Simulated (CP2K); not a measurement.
# GaSiH3F2 (SMILES [F][Ga]([F])[SiH3]) at PBE/DZVP-MOLOPT-SR-GTH (core potential)

What is the vertical ionisation energy of GaSiH3F2 at PBE/DZVP-MOLOPT-SR-GTH (core potential)? 

Program for the calculation: CP2K 2026.2.

1 further run of the same task is left out (set aside as unsound or not needed).

## 1. Starting point

GaSiH3F2: 7 atoms, total charge 0, spin state singlet. As SMILES, `[F][Ga]([F])[SiH3]`. The coordinates come from a PBE0-D4/def2-TZVP relaxation.

Bond lengths: F1–Ga2 1.750 Å, Ga2–F3 1.749 Å, Ga2–Si4 2.387 Å, Si4–H5 1.483 Å, Si4–H6 1.483 Å, Si4–H7 1.484 Å. Angles: F1–Ga2–F3 110.4°, F1–Ga2–Si4 124.5°, F3–Ga2–Si4 125.2°, Ga2–Si4–H5 109.3°, Ga2–Si4–H6 108.8°, Ga2–Si4–H7 107.8°, H5–Si4–H6 110.6°, H5–Si4–H7 110.2°, H6–Si4–H7 110.0°.

## 2. The energy at PBE/DZVP-MOLOPT-SR-GTH (core potential)

File molecule.inp:

```
&force_eval
   method Quickstep
   &dft
      basis_set_file_name BASIS_MOLOPT
      potential_file_name GTH_POTENTIALS
      charge 0
      multiplicity 1
      &qs
         method GPW
         eps_default 1.0E-10
      &end qs
      &mgrid
         cutoff 400
         rel_cutoff 50
         ngrids 4
      &end mgrid
      &poisson
         periodic NONE
         poisson_solver MULTIPOLE
      &end poisson
      &scf
         scf_guess ATOMIC
         eps_scf 1.0E-06
         max_scf 30
         &ot ON
            minimizer DIIS
            preconditioner FULL_SINGLE_INVERSE
         &end ot
         &outer_scf
            eps_scf 1.0E-06
            max_scf 10
         &end outer_scf
      &end scf
      &xc
         &xc_functional PBE
         &end xc_functional
      &end xc
      &print
         &moments
            periodic F
            reference COM
            max_moment 1
         &end moments
         &mo_cubes
            nlumo 1
            nhomo -1
            write_cube F
         &end mo_cubes
         &hirshfeld OFF
         &end hirshfeld
      &end print
   &end dft
   &subsys
      &cell
         abc [angstrom] 11 10.3 10.4
         periodic NONE
      &end cell
      &coord
         F      0.337700    -1.716900     2.042000
         Ga     0.749800    -0.872200     0.566000
         F      2.304600    -1.409500    -0.029300
         Si    -0.636100     0.761900    -0.486900
         H      0.191200     1.594100    -1.392900
         H     -1.267600     1.599600     0.561500
         H     -1.679500     0.043100    -1.260400
      &end coord
      &topology
         &center_coordinates
         &end center_coordinates
      &end topology
      &kind F
         basis_set DZVP-MOLOPT-SR-GTH-q7
         potential GTH-PBE-q7
      &end kind
      &kind Ga
         basis_set DZVP-MOLOPT-SR-GTH-q13
         potential GTH-PBE-q13
      &end kind
      &kind Si
         basis_set DZVP-MOLOPT-SR-GTH-q4
         potential GTH-PBE-q4
      &end kind
      &kind H
         basis_set DZVP-MOLOPT-SR-GTH-q1
         potential GTH-PBE-q1
      &end kind
   &end subsys
&end force_eval

&global
   project molecule
   run_type ENERGY
   print_level MEDIUM
&end global
```

On the command line:

```sh
$ OMP_NUM_THREADS=1 cp2k.psmp molecule.inp > molecule.out
```

The log of the run:

```text
CP2K| version string:                                       CP2K version 2026.2
[...]
 GLOBAL| Method name                                                        CP2K
[...]
 GLOBAL| Run type                                                         ENERGY
[...]
 DFT| Spin restricted Kohn-Sham (RKS) calculation                            RKS
 DFT| Multiplicity                                                             1
[...]
 DFT| Charge                                                                   0
[...]
 FUNCTIONAL| PBE:
 QS| Method:                                                                 GPW
[...]
 QS| Density cutoff [a.u.]:                                                200.0
[...]
 QS| Relative density cutoff [a.u.]:                                        25.0
[...]
                             - Atoms:                                          7
[...]
                             - Spherical basis functions:                     79
[...]
 Number of electrons:                                                         34
[...]
     1 OT DIIS     0.80E-01    3.9     0.17903381      -125.9904947398 -1.26E+02
[...]
     5 OT DIIS     0.80E-01    4.3     0.00000085      -128.8028698760 -9.14E-10
  *** SCF run converged in     5 steps ***
[...]
  Overlap energy of the core charge distribution:               0.00000006396264
  Self energy of the core charge distribution:               -240.40819772862881
  Core Hamiltonian energy:                                     69.15737646669355
  Hartree energy:                                              64.21626878379746
  Exchange-correlation energy:                                -21.76831746177542
  Total energy:                                              -128.80286987595059
[...]
                     Mulliken Population Analysis
 #  Atom  Element  Kind  Atomic population                           Net charge
       1     F        1          7.363125                             -0.363125
       2     Ga       2         12.273853                              0.726147
       3     F        1          7.362984                             -0.362984
       4     Si       3          4.194477                             -0.194477
       5     H        4          0.935138                              0.064862
       6     H        4          0.935182                              0.064818
       7     H        4          0.935241                              0.064759
 # Total charge                             34.000000                 -0.000000
[...]
  Dipole moment [Debye]
    X= -0.2136570E+01 Y=  0.2597022E+01 Z= -0.1649214E+01  Total=      3.7455784
[...]
 HOMO - LUMO gap [eV] :    5.356807
 ENERGY| Total FORCE_EVAL ( QS ) energy [hartree]           -128.802869875950591
[...]
```

Run time: 2.4 min. Hardware: 1 thread of Intel Xeon at 2.50GHz (Skylake/Cascade Lake), shared host; peak memory 0.91 GiB.

## 3. The doublet cation, same level

File job.inp:

```
&global
   project_name job
   run_type ENERGY
   print_level MEDIUM
&end global
&force_eval
   method Quickstep
   &dft
      basis_set_file_name BASIS_MOLOPT
      potential_file_name GTH_POTENTIALS
      charge 1
      multiplicity 2
      spin_polarized T
      # Quickstep
      &qs
         method GPW
         eps_default 1.0E-10
      &end qs
      # plane-wave cutoff in Ry
      &mgrid
         cutoff 400
         rel_cutoff 50
         ngrids 4
      &end mgrid
      &poisson
         periodic NONE
         poisson_solver MULTIPOLE
      &end poisson
      &scf
         scf_guess ATOMIC
         eps_scf 1.0E-05
         max_scf 40
         &ot
            minimizer DIIS
            preconditioner FULL_ALL
         &end ot
         &outer_scf
            eps_scf 1.0E-05
            max_scf 2
         &end outer_scf
      &end scf
      &xc
         &xc_functional PBE
         &end xc_functional
      &end xc
      &print
         &moments
            periodic F
            reference COM
            max_moment 1
         &end moments
         &mo_cubes
            nlumo 2
            nhomo -1
            write_cube F
         &end mo_cubes
         &hirshfeld OFF
         &end hirshfeld
      &end print
   &end dft
   # structure
   &subsys
      &cell
         abc 11 10.3 10.4
         periodic NONE
      &end cell
      &coord
         F      0.337700    -1.716900     2.042000
         Ga     0.749800    -0.872200     0.566000
         F      2.304600    -1.409500    -0.029300
         Si    -0.636100     0.761900    -0.486900
         H      0.191200     1.594100    -1.392900
         H     -1.267600     1.599600     0.561500
         H     -1.679500     0.043100    -1.260400
      &end coord
      &topology
         &center_coordinates
         &end center_coordinates
      &end topology
      &kind F
         basis_set DZVP-MOLOPT-SR-GTH-q7
         potential GTH-PBE-q7
      &end kind
      &kind Ga
         basis_set DZVP-MOLOPT-SR-GTH-q13
         potential GTH-PBE-q13
      &end kind
      &kind Si
         basis_set DZVP-MOLOPT-SR-GTH-q4
         potential GTH-PBE-q4
      &end kind
      &kind H
         basis_set DZVP-MOLOPT-SR-GTH-q1
         potential GTH-PBE-q1
      &end kind
   &end subsys
&end force_eval
```

On the command line:

```sh
$ OMP_NUM_THREADS=1 cp2k.psmp -i job.inp > job.out 2>&1
```

The log of the run:

```text
CP2K| version string:                                       CP2K version 2026.2
[...]
 GLOBAL| Method name                                                        CP2K
[...]
 GLOBAL| Run type                                                         ENERGY
[...]
 DFT| Spin unrestricted (spin-polarized) Kohn-Sham calculation               UKS
 DFT| Multiplicity                                                             2
[...]
 DFT| Charge                                                                   1
[...]
 FUNCTIONAL| PBE:
 QS| Method:                                                                 GPW
[...]
 QS| Density cutoff [a.u.]:                                                200.0
[...]
 QS| Relative density cutoff [a.u.]:                                        25.0
[...]
                             - Atoms:                                          7
[...]
                             - Spherical basis functions:                     79
[...]
 Number of electrons:                                                         17
[...]
     1 OT DIIS     0.15E+00    7.2     0.12264011      -125.5917458066 -1.26E+02
[...]
    33 OT DIIS     0.15E+00    7.1     0.00000769      -128.4020090978 -9.89E-08
  *** SCF run converged in    33 steps ***
[...]
  Overlap energy of the core charge distribution:               0.00000006396264
  Self energy of the core charge distribution:               -240.40819772862881
  Core Hamiltonian energy:                                     68.74770704230842
  Hartree energy:                                              64.67276371519262
  Exchange-correlation energy:                                -21.41428219068438
  Total energy:                                              -128.40200909784954
[...]
                     Mulliken Population Analysis
 #  Atom  Element  Kind  Atomic population (alpha,beta) Net charge  Spin moment
       1     F        1         3.700888     3.488756    -0.189644     0.212132
       2     Ga       2         6.130888     5.941029     0.928083     0.189859
       3     F        1         3.700334     3.489681    -0.190015     0.210653
       4     Si       3         2.080022     1.763791     0.156187     0.316232
       5     H        4         0.461879     0.440236     0.097885     0.021644
       6     H        4         0.462431     0.439336     0.098233     0.023096
       7     H        4         0.463557     0.437172     0.099271     0.026385
 # Total charge and spin       17.000000    16.000000     1.000000     1.000000
[...]
  Dipole moment [Debye]
    X= -0.3740720E+01 Y=  0.4460943E+01 Z= -0.2853239E+01  Total=      6.4833613
[...]
 HOMO - LUMO gap [eV] :    0.924826
 ENERGY| Total FORCE_EVAL ( QS ) energy [hartree]           -128.402009097849543
[...]
```

Wall time 4.3 min (1 thread of Intel Xeon at 2.50GHz (Skylake/Cascade Lake), shared host); peak memory 1.1 GiB.

## 4. Outcome

At PBE/DZVP-MOLOPT-SR-GTH (core potential):

```
                                          quantity          value
                    singlet GaSiH3F2: total energy  -128.80287 Eh
                   singlet GaSiH3F2: dipole moment         3.75 D
                     singlet GaSiH3F2: HOMO energy       -7.80 eV
                     singlet GaSiH3F2: LUMO energy       -2.44 eV
                   singlet GaSiH3F2: HOMO–LUMO gap        5.36 eV
                      doublet cation: total energy  -128.40201 Eh
doublet cation: HOMO energy (highest over α and β)      -14.89 eV
 doublet cation: LUMO energy (lowest over α and β)      -14.01 eV
                              doublet cation: ⟨S²⟩          0.753
vertical ionisation energy (to the doublet cation)      10.908 eV
```

What this shows: The vertical ionisation energy comes to 10.91 eV (252 kcal/mol). The negative HOMO energy of the first species, 7.80 eV, lies 3.11 eV below that difference.
